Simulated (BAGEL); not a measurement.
# B3N3H6 (borazine) at HF/3-21G (density fitting with cc-pvqz-jkfit)

What is the energy change on altering one bond length of B3N3H6 (borazine) at HF/3-21G (density fitting with cc-pvqz-jkfit)? 

The calculation is run with BAGEL 1.2.2.

6 further runs of the same task are left out: 5 that didn't finish, 1 set aside as unsound or not needed.

## (1) The system as given

B3N3H6: 12 atoms, total charge 0, spin state singlet. As SMILES, `B1NBNBN1`. The coordinates come from a PBE0-D4/def2-TZVP relaxation. This is one conformer, not always the lowest.

Bond lengths: B1–N2 1.425 Å, N2–B3 1.425 Å, B3–N4 1.425 Å, N4–B5 1.425 Å, B1–N6 1.425 Å, B5–N6 1.425 Å, B1–H7 1.197 Å, N2–H8 1.006 Å, B3–H9 1.197 Å, N4–H10 1.006 Å, B5–H11 1.197 Å, N6–H12 1.006 Å. Some angles: B1–N2–B3 122.9°, N2–B1–N6 117.1°, N2–B3–N4 117.1°, B3–N4–B5 122.9°, N4–B5–N6 117.1°, B1–N6–B5 122.9°, B1–N2–H8 118.6°, B3–N2–H8 118.6°, N2–B1–H7 121.4°, N6–B1–H7 121.4°.

## (2) The energy at HF/3-21G (density fitting with cc-pvqz-jkfit)

File hf.json:

```json
{ "bagel" : [

{
  "title" : "molecule",
  "basis" : "3-21g",
  "df_basis" : "cc-pvqz-jkfit",
  "angstrom" : "true",
  "geometry" : [
    { "atom" : "B", "xyz" : [   -0.725600,   -1.223220,    0.253660 ] },
    { "atom" : "N", "xyz" : [    0.524170,   -0.956610,    0.883320 ] },
    { "atom" : "B", "xyz" : [    1.265120,    0.238610,    0.655490 ] },
    { "atom" : "N", "xyz" : [    0.704960,    1.188460,   -0.246430 ] },
    { "atom" : "B", "xyz" : [   -0.539530,    0.984630,   -0.909140 ] },
    { "atom" : "N", "xyz" : [   -1.229160,   -0.231820,   -0.636840 ] },
    { "atom" : "H", "xyz" : [   -1.326890,   -2.236960,    0.463830 ] },
    { "atom" : "H", "xyz" : [    0.899850,   -1.642240,    1.516360 ] },
    { "atom" : "H", "xyz" : [    2.313570,    0.436330,    1.198680 ] },
    { "atom" : "H", "xyz" : [    1.210210,    2.040210,   -0.423070 ] },
    { "atom" : "H", "xyz" : [   -0.986620,    1.800580,   -1.662600 ] },
    { "atom" : "H", "xyz" : [   -2.110080,   -0.397960,   -1.093280 ] }
  ]
},
{ "title" : "hf" },
{ "title" : "print", "file" : "orbitals.molden", "orbitals" : "true" }

]}
```

Run with:

```sh
$ BAGEL_NUM_THREADS=1 BAGEL hf.json > hf.out
```

Standard output:

```text
* using 1 threads per process

  ===============================================================
  ===============================================================

  *** Geometry ***

  { "atom" : "B", "xyz" : [     -1.371185,     -2.311551,      0.479348 ] },
  { "atom" : "N", "xyz" : [      0.990538,     -1.807731,      1.669233 ] },
  { "atom" : "B", "xyz" : [      2.390730,      0.450908,      1.238697 ] },
  { "atom" : "N", "xyz" : [      1.332181,      2.245864,     -0.465685 ] },
  { "atom" : "B", "xyz" : [     -1.019564,      1.860681,     -1.718026 ] },
  { "atom" : "N", "xyz" : [     -2.322776,     -0.438076,     -1.203453 ] },
  { "atom" : "H", "xyz" : [     -2.507459,     -4.227242,      0.876512 ] },
  { "atom" : "H", "xyz" : [      1.700470,     -3.103384,      2.865505 ] },
  { "atom" : "H", "xyz" : [      4.372014,      0.824544,      2.265177 ] },
  { "atom" : "H", "xyz" : [      2.286965,      3.855438,     -0.799486 ] },
  { "atom" : "H", "xyz" : [     -1.864442,      3.402603,     -3.141859 ] },
  { "atom" : "H", "xyz" : [     -3.987473,     -0.752035,     -2.066000 ] },

  Number of auxiliary basis functions:      942

  Since a DF basis is specified, we compute 2- and 3-index integrals:
    o Being stored without compression. Storage requirement is 0.033 GB

  Number of basis functions:       66
  Number of electrons      :       42

    * METHOD: MOLECULE                             0.49

  *** RHF ***

  === Nuclear Repulsion ===
   198.4917023240

      * DIIS with orbital gradients will be used.

  === RHF iteration (3-21g) ===
      0       -239.63425451          0.02543719           0.07
      1       -239.79708147          0.01268510           0.07
      2       -239.83978592          0.00155884           0.07
      3       -239.84103815          0.00010863           0.07
      4       -239.84104789          0.00002520           0.07
      5       -239.84104831          0.00000824           0.07
      6       -239.84104838          0.00000254           0.07
      7       -239.84104838          0.00000031           0.07
      8       -239.84104838          0.00000008           0.07
      9       -239.84104838          0.00000003           0.07
     10       -239.84104838          0.00000000           0.07
    * SCF iteration converged.

    * Permanent dipole moment:
           (    0.000012,    -0.000021,     0.000046) a.u.

    * METHOD: HF                                   0.91

    * METHOD: PRINT                                0.01

  ===============================================================
```

Run time: 1.6 s. Hardware: 1 thread of AMD EPYC 9R45 (Zen 5), shared host; peak memory 0.17 GiB.

## (3) The distorted shape, same level

File input.json:

```json
{ "bagel" : [

{
  "title" : "molecule",
  "basis" : "3-21g",
  "df_basis" : "cc-pvqz-jkfit",
  "angstrom" : "true",
  "geometry" : [
    { "atom" : "B", "xyz" : [   -0.424937,   -0.716319,    0.148569 ] },
    { "atom" : "N", "xyz" : [    0.824833,   -0.449709,    0.778229 ] },
    { "atom" : "B", "xyz" : [    1.565783,    0.745511,    0.550399 ] },
    { "atom" : "N", "xyz" : [    1.005623,    1.695361,   -0.351521 ] },
    { "atom" : "B", "xyz" : [   -0.238867,    1.491531,   -1.014231 ] },
    { "atom" : "N", "xyz" : [   -0.928497,    0.275081,   -0.741931 ] },
    { "atom" : "H", "xyz" : [   -1.326890,   -2.236960,    0.463830 ] },
    { "atom" : "H", "xyz" : [    1.200513,   -1.135339,    1.411269 ] },
    { "atom" : "H", "xyz" : [    2.614233,    0.943231,    1.093589 ] },
    { "atom" : "H", "xyz" : [    1.510873,    2.547111,   -0.528161 ] },
    { "atom" : "H", "xyz" : [   -0.685957,    2.307481,   -1.767691 ] },
    { "atom" : "H", "xyz" : [   -1.809417,    0.108941,   -1.198371 ] }
  ]
},
{ "title" : "hf" },
{ "title" : "print", "file" : "orbitals.molden", "orbitals" : "true" }

]}
```

Run with:

```sh
$ BAGEL_NUM_THREADS=1 BAGEL input.json > input.out
```

Standard output:

```text
* using 1 threads per process

  ===============================================================
  ===============================================================

  *** Geometry ***

  { "atom" : "B", "xyz" : [     -0.803015,     -1.353647,      0.280755 ] },
  { "atom" : "N", "xyz" : [      1.558708,     -0.849827,      1.470640 ] },
  { "atom" : "B", "xyz" : [      2.958901,      1.408812,      1.040103 ] },
  { "atom" : "N", "xyz" : [      1.900352,      3.203768,     -0.664278 ] },
  { "atom" : "B", "xyz" : [     -0.451393,      2.818585,     -1.916619 ] },
  { "atom" : "N", "xyz" : [     -1.754605,      0.519828,     -1.402046 ] },
  { "atom" : "H", "xyz" : [     -2.507459,     -4.227242,      0.876512 ] },
  { "atom" : "H", "xyz" : [      2.268641,     -2.145480,      2.666912 ] },
  { "atom" : "H", "xyz" : [      4.940184,      1.782448,      2.066584 ] },
  { "atom" : "H", "xyz" : [      2.855136,      4.813342,     -0.998080 ] },
  { "atom" : "H", "xyz" : [     -1.296271,      4.360507,     -3.340452 ] },
  { "atom" : "H", "xyz" : [     -3.419303,      0.205869,     -2.264593 ] },

  Number of auxiliary basis functions:      942

  Since a DF basis is specified, we compute 2- and 3-index integrals:
    o Being stored without compression. Storage requirement is 0.033 GB

  Number of basis functions:       66
  Number of electrons      :       42

    * METHOD: MOLECULE                             0.50

  *** RHF ***

  === Nuclear Repulsion ===
   196.7424937762

      * DIIS with orbital gradients will be used.

  === RHF iteration (3-21g) ===
      0       -239.56595996          0.02498959           0.07
      1       -239.72592872          0.01256093           0.07
      2       -239.76771710          0.00161713           0.07
      3       -239.76915595          0.00013341           0.07
      4       -239.76917095          0.00003320           0.07
      5       -239.76917166          0.00001321           0.07
      6       -239.76917178          0.00000531           0.07
      7       -239.76917180          0.00000151           0.07
      8       -239.76917180          0.00000027           0.07
      9       -239.76917180          0.00000007           0.07
     10       -239.76917180          0.00000003           0.07
     11       -239.76917180          0.00000001           0.07
    * SCF iteration converged.

    * Permanent dipole moment:
           (   -0.266626,    -0.449547,     0.093251) a.u.

    * METHOD: HF                                   0.96

    * METHOD: PRINT                                0.01

  ===============================================================
```

It took 1.6 s on 1 thread of AMD EPYC 9R45 (Zen 5), shared host; peak memory 0.17 GiB.

## (4) What came out

At HF/3-21G (density fitting with cc-pvqz-jkfit):

| quantity | value |
| --- | --- |
| first shape: total energy | -239.84105 Eh |
| first shape: dipole moment | 0.00 D |
| first shape: HOMO energy | -11.00 eV |
| first shape: LUMO energy | 4.85 eV |
| first shape: HOMO–LUMO gap | 15.84 eV |
| distorted shape: total energy | -239.76917 Eh |
| distorted shape: dipole moment | 1.35 D |
| distorted shape: HOMO energy | -10.43 eV |
| distorted shape: LUMO energy | 4.58 eV |
| distorted shape: HOMO–LUMO gap | 15.01 eV |
| energy change with the B1–H7 bond stretched from 1.197 to 1.796 Å | 1.956 eV |

**Reading.** With the B1–H7 bond stretched from 1.197 to 1.796 Å the energy rises by 1.96 eV (45 kcal/mol). The first shape isn't relaxed at this level, so the change isn't measured from a minimum.
